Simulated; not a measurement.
# Nd4As: from a guess to a relaxed structure, part 3 of 3

Where does this trial cell of Nd4As go when cell and atoms are let free?

DFT PBE, scalar-relativistic, plane waves, PAW; 4f electrons in the core of a trivalent norm-conserving potential. The steps go on from the part before.

### 4 Full relaxation

The end of the coarse run is made exact in the group found at a tolerance of 0.06 Å and reduced to its primitive cell.

Contents of input.yaml:

```yaml
crystal:
  lattice:
    - [5.6624298201, 0.0, 0.0]
    - [0.0, 5.6624298201, 0.0]
    - [0.0, 0.0, 5.6624298201]
  atoms:
    - { symbol: Nd, position: [0.5, 0.0, 0.0] }
    - { symbol: Nd, position: [0.0, 0.5, 0.0] }
    - { symbol: Nd, position: [0.0, 0.0, 0.5] }
    - { symbol: Nd, position: [0.0, 0.0, 0.0] }
    - { symbol: As, position: [0.5, 0.5, 0.5] }
basis:
  ecutwfc: 660
kpoints:
  mp_grid: { grid: [8, 8, 8] }
hamiltonian:
  xc: pbe
  pseudopotentials:
    kind: paw
    paw: { Nd: "pseudopotentials/pbe/nc/lanthanide_3plus/Nd.nc.paw" }
scf:
  occupations: { method: gaussian, width: 0.1 }
output:
  forces: true
  stress: true
  eigenvalues: true
  write_density: true
  write_potential: true
  elf: true
  volumetric_format: npy
relax:
  adjacent_minimum: "off"
  f_tol: 0.01
  max_steps: 80
  cell: { stress_tol: 0.05 }
```

Run with:

```bash
$ dft run input.yaml --threads 1 --pin off --max-ram 2560MiB --backend cpu --events-out ev --progress --plain --runs-dir out
```

The program printed, shortened:

```text
Warning: RAYON_NUM_THREADS=1 ignored (pool sized by the plan → 1); use --threads N
Nd: read from a norm-conserving record beside PAW files; such a site has no one-centre terms, and under a hybrid no exact exchange with its core (scaled_semilocal), whatever hamiltonian.pseudopotentials.frozen_core_exchange says
[...]
Pseudopotentials: kind: paw
Pseudopotential: Nd, nc, valence charge 11, recommended cutoff 653.07327 eV (normal), <dir>
[...]
  F+E_penalty+E_count = -9012.59856420 eV   max|allowed force component| = 9.729e-30 eV/Å   (the final SCF, on the basis selected at the relaxed cell)
  cell:  # Å, volume = 181.5551 Å³
    - [5.6624298201, 0.0, 0.0]
    - [0.0, 5.6624298201, 0.0]
    - [0.0, 0.0, 5.6624298201]
  atoms:
    - { symbol: Nd, position: [0.5, 0.0, 0.0] }
    - { symbol: Nd, position: [0.0, 0.5, 0.0] }
    - { symbol: Nd, position: [0.0, 0.0, 0.5] }
    - { symbol: Nd, position: [0.0, 0.0, 0.0] }
    - { symbol: As, position: [0.5, 0.5, 0.5] }
```

Run time: 2.2 min. Hardware: 1 thread of Intel Xeon at 2.50GHz (Skylake/Cascade Lake), shared host; peak memory 0.69 GiB.

The steps of the relaxation:

| step | energy from step 1 (eV/cell) | largest force component (eV/Å) | pressure (GPa) | volume (Å³) |
| --- | --- | --- | --- | --- |
| 1 | 0.0000 | 0.0000 | -0.01 | 181.56 |
| 2 | 0.0000 | 0.0000 | -0.01 | 181.56 |

Step 1 is the start. Step 2 repeats the geometry before it on a plane-wave basis chosen anew for that cell, so its energy need not be comparable with the rows above.

|  | before | after | change |
| --- | --- | --- | --- |
| a (Å) | 5.662 | 5.662 | 0.0 % |
| b (Å) | 5.662 | 5.662 | 0.0 % |
| c (Å) | 5.662 | 5.662 | 0.0 % |
| volume (Å³/atom) | 36.31 | 36.31 | 0.0 % |
| shortest distance (Å) | 2.831 | 2.831 | 0.0 % |
| space group (0.01 Å) | Pm-3m | Pm-3m | same |

Forces and stress were held to the start's 48 operations: a distortion of lower symmetry was not tested.

Density in a lattice plane of the grid's cell (edges 5.66 and 5.66 Å, at 0.500 of the third edge), which holds Nd and As.

Ten even steps from '0' (0.03 e/Å³) to '9' (27.55 e/Å³):
```
000000000000000000000000
000000000000000000000000
000000000000000000000000
000000000000000000000000
000000000000000000000000
000000000000000000000000
000000000000000000000000
000000000001110000000000
000000000014641000000000
000000000027972000000000
000000000014641000000000
000000000001110000000000
000000000000000000000000
000000000000000000000000
000000000000000000000000
000000000000000000000000
000000000000000000000000
000000000000000000000000
000000000000000000000000
000000000000000000000000
```
Columns run along the first of these edges and rows up along the second, over one cell in 24 and 20 even steps from the bottom left corner. Atoms in the plane (fractional): Nd at (0.00, 0.00), As at (0.50, 0.50).

ELF in the same plane.

Ten even steps from '0' (0.02) to '9' (0.86):
```
248983000111111100038984
999961000122222100016999
998620001233333210002689
553100013445554431000135
000000235667776653200000
000012456777777765421000
000123567777777776532100
111234677776567777643211
112235777752225777753221
112245777642224677754221
112235777752225777753221
111234677776567777643211
000123567777777776532100
000012456777777765421000
000000235667776653200000
553100013445554431000135
998620001233333210002689
999961000122222100016999
248983000111111100038984
016994000011111000049961
```
Columns run along the first of these edges and rows up along the second, over one cell in 24 and 20 even steps from the bottom left corner. Atoms in the plane (fractional): Nd at (0.00, 0.00), As at (0.50, 0.50).

Both are smooth fields of the valence electrons: close to the nuclei they are not physical.

Outside the cores ELF peaks at 0.69 beside As, off the lines to its neighbours, 1.2 Å from As.

### 5 A run with other settings

input.yaml: that of step 4 with these lines changed.

```diff
@@ -22,14 +22,7 @@
   occupations: { method: gaussian, width: 0.1 }
+  mixing: { algorithm: broyden, beta: 1.5, ndim: 1, preconditioner: none }
+  max_iter: 60
 output:
   forces: true
+  eigenvalues: true
   stress: true
-  eigenvalues: true
-  write_density: true
-  write_potential: true
-  elf: true
-  volumetric_format: npy
-relax:
-  adjacent_minimum: "off"
-  f_tol: 0.01
-  max_steps: 80
-  cell: { stress_tol: 0.05 }
```

Run with:

```bash
$ dft run input.yaml --threads 1 --pin off --max-ram 2560MiB --backend cpu --events-out ev --progress --plain --runs-dir out
```

The program printed:

```text
Error: invalid value for `scf.mixing.beta`: must be finite and in (0, 1]; got 1.5
```

It took 0.06 s on 1 thread of Intel Xeon at 2.50GHz (Skylake/Cascade Lake), shared host; peak memory 0.038 GiB.

### 6 Reading the log

Nothing was computed: the input was turned down at the start. The line that matters: «invalid value for `scf.mixing.beta`: must be finite and in (0, 1]; got 1.5»

Look at the input: scf.mixing.beta is 1.5. The program checks this value's range before starting, and it fails the check.

What to do: delete scf.mixing.beta (the default then holds).

### 7 Outcome

What follows sums up all 3 parts. Changes of volume or cell count from the first structure of part 1.

| quantity | value |
| --- | --- |
| symmetry at the end (tolerance 0.05 Å) | space group Pm-3m (No. 221) |
| conventional cell | a = 5.662 Å, b = 5.662 Å, c = 5.662 Å, α = 90.00°, β = 90.00°, γ = 90.00° |
| volume | 36.31 Å³/atom |
| energy over the elements | +0.70 eV/atom |
| gap on the mesh | none (metal) |

**Reading.** The space group Pm-3m (No. 221) is kept, and the volume per atom grows by 31.6 % from the first guess. The formation energy is positive, so the separate elements lie lower. No finished test with a distortion of lower symmetry is shown, so the end may be a saddle point. Spin-orbit coupling is left out for Nd. The lanthanide's 4f electrons sit in the core of its potential, so it is trivalent by construction and shows no f bands or moments.

